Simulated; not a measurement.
# Pt²⁺ in [Xe] 4f14 5d6 6s2: an all-electron calculation

Aim: the levels, the sizes of the orbitals and the parts of the energy of the platinum ion Pt2+.

The numbers are computed with a radial shooting solver on a logarithmic mesh, Libxc functionals (Dirac Kohn-Sham, PW91, spin-unpolarised, spherical densities, finite nucleus; open shells are shared between the two j in proportion to 2j + 1), except any that are marked as measured or tabulated.

## 1. What is computed

```
element            : platinum (Z = 78)
charge             : +2
electrons          : 76
configuration      : [Xe] 4f14 5d6 6s2
nuclear rms radius : 5.427 fm
```

The outer shells:

Pt²⁺
```
[Xe] core
4f [↑↓][↑↓][↑↓][↑↓][↑↓][↑↓][↑↓]
5d [↑↓][↑ ][↑ ][↑ ][↑ ]
6s [↑↓]
```

In the logs a row gives level, spin channel, occupation and eigenvalue; Etot, Ekin, Encl (electron-nucleus), Eh (Hartree) and Exc are energies, all in hartree; err is the last residual, it the number of iterations.

## 2. Self-consistent calculation

The run's settings:

```text
Z 78
configuration [Xe] 4f14 5d6 6s2 6p0 7s0
relativity Dirac
functional pw91,pw91
spin unpolarised
j_filling average
nucleus finite rms 5.427 fm
c 137.035999084
```

The log of the run:

```text
1s1/2   1   2.0000       -2877.73523013
2s1/2   1   2.0000        -506.06703626
2p1/2   1   2.0000        -485.24499873
2p3/2   1   4.0000        -421.69472263
3s1/2   1   2.0000        -119.66897830
3p1/2   1   2.0000        -110.28571354
3p3/2   1   4.0000         -96.31600766
3d3/2   1   4.0000         -80.62984905
3d5/2   1   6.0000         -77.61845696
4s1/2   1   2.0000         -26.53820940
4p1/2   1   2.0000         -22.55063642
4p3/2   1   4.0000         -19.22277228
4d3/2   1   4.0000         -12.67725840
4d5/2   1   6.0000         -12.05835788
4f5/2   1   6.0000          -3.69613324
4f7/2   1   8.0000          -3.56898564
5s1/2   1   2.0000          -4.76814193
5p1/2   1   2.0000          -3.48388161
5p3/2   1   4.0000          -2.91866700
5d3/2   1   2.4000          -1.18162470
5d5/2   1   3.6000          -1.12007781
6s1/2   1   2.0000          -0.91381120
6p1/2   1   0.0000          -0.64327161
6p3/2   1   0.0000          -0.57862911
7s1/2   1   0.0000          -0.32068898
Etot -18443.21189859923
Ekin 21088.82728370074
Encl -46283.36257995786
Eh 7109.209434377743
Exc -357.8860367198537
err 9.157433807069003e-09
it 15
```

## 3. Orbitals and density

From the orbitals of this run (lengths in bohr):

| level | occupation | energy (eV) | <r> | outermost maximum (interpolated) | 90 % within | nodes |
| --- | --- | --- | --- | --- | --- | --- |
| 1s1/2 | 2 | -78307 | 0.01715 | 0.0106 | 0.0313 | 0 |
| 2s1/2 | 2 | -13770.8 | 0.07170 | 0.0614 | 0.112 | 1 |
| 2p1/2 | 2 | -13204.2 | 0.05906 | 0.0453 | 0.0984 | 0 |
| 2p3/2 | 4 | -11474.9 | 0.06749 | 0.0526 | 0.110 | 0 |
| 3s1/2 | 2 | -3256.4 | 0.1866 | 0.173 | 0.275 | 2 |
| 3p1/2 | 2 | -3001.0 | 0.1768 | 0.161 | 0.266 | 1 |
| 3p3/2 | 4 | -2620.9 | 0.1923 | 0.176 | 0.288 | 1 |
| 3d3/2 | 4 | -2194.0 | 0.1676 | 0.137 | 0.261 | 0 |
| 3d5/2 | 6 | -2112.1 | 0.1723 | 0.141 | 0.267 | 0 |
| 4s1/2 | 2 | -722.14 | 0.4150 | 0.390 | 0.596 | 3 |
| 4p1/2 | 2 | -613.63 | 0.4179 | 0.389 | 0.607 | 2 |
| 4p3/2 | 4 | -523.08 | 0.4518 | 0.419 | 0.656 | 2 |
| 4d3/2 | 4 | -344.97 | 0.4617 | 0.413 | 0.690 | 1 |
| 4d5/2 | 6 | -328.12 | 0.4729 | 0.422 | 0.706 | 1 |
| 5s1/2 | 2 | -129.75 | 0.9477 | 0.869 | 1.35 | 4 |
| 4f5/2 | 6 | -100.58 | 0.5117 | 0.383 | 0.826 | 0 |
| 4f7/2 | 8 | -97.117 | 0.5190 | 0.387 | 0.838 | 0 |
| 5p1/2 | 2 | -94.801 | 1.023 | 0.919 | 1.48 | 3 |
| 5p3/2 | 4 | -79.421 | 1.117 | 0.997 | 1.62 | 3 |
| 5d3/2 | 2.4 | -32.154 | 1.458 | 1.20 | 2.21 | 2 |
| 5d5/2 | 3.6 | -30.479 | 1.505 | 1.23 | 2.28 | 2 |
| 6s1/2 | 2 | -24.866 | 2.385 | 2.13 | 3.43 | 5 |
| 6p1/2 | 0 | -17.504 | 2.823 | 2.47 | 4.11 | 4 |
| 6p3/2 | 0 | -15.745 | 3.070 | 2.69 | 4.46 | 4 |

Radial density 4πr²ρ:

| r (bohr) | 4πr²ρ (e/bohr) |
| --- | --- |
| 0.000643 | 5.098 |
| 0.00101 | 10.23 |
| 0.00161 | 20.01 |
| 0.00254 | 36.64 |
| 0.00405 | 62.16 |
| 0.00639 | 91.60 |
| 0.0101 | 111.3 |
| 0.0160 | 107.0 |
| 0.0253 | 100.7 |
| 0.0399 | 131.0 |
| 0.0634 | 137.9 |
| 0.100 | 113.9 |
| 0.159 | 132.2 |
| 0.251 | 74.87 |
| 0.396 | 86.20 |
| 0.630 | 38.83 |
| 0.994 | 18.62 |
| 1.57 | 7.263 |
| 2.49 | 1.875 |
| 3.94 | 0.1793 |

Slater integrals of the outer shells (eV):

| integral | shells | value |
| --- | --- | --- |
| F0 | 6s1/2, 6s1/2 | 10.271 |
| F0 | 6s1/2, 5d5/2 | 11.967 |
| G2 | 6s1/2, 5d5/2 | 2.960 |
| F0 | 6s1/2, 5d3/2 | 12.046 |
| G2 | 6s1/2, 5d3/2 | 2.748 |
| F0 | 6s1/2, 5p3/2 | 12.591 |
| G1 | 6s1/2, 5p3/2 | 1.111 |
| F0 | 6s1/2, 6p1/2 | 9.354 |
| G1 | 6s1/2, 6p1/2 | 6.213 |
| F0 | 5d5/2, 5d5/2 | 16.349 |

X-ray form factor f at sin θ/λ (1/Å): 0.05: 75.14, 0.15: 69.50, 0.25: 62.07, 0.4: 52.02, 0.6: 41.65, 1: 27.89, 1.5: 18.66.

## 4. Summary of results

```
                        quantity                   value
                    total energy     -18443.2119 hartree
exchange-correlation share of it                  1.94 %
                            −T/E                  1.1434
          highest occupied level       6s1/2, -24.866 eV
    most extended occupied level  6s1/2, <r> = 2.38 bohr
 radius at density 0.001 e/bohr³               3.90 bohr
    maxima of the radial density                       4
```

**Reading.** 6 principal shells are occupied and 4 maxima appear in the radial density; where shells overlap, one shows as a shoulder or not at all. Relativity lifts −T/E to 1.143. This is not the tabulated ground configuration, so its levels and sizes aren't those of the ground state, and no measured value stands beside it.

The run behind this needed 0.16 s of wall time on one thread (processor not recorded).
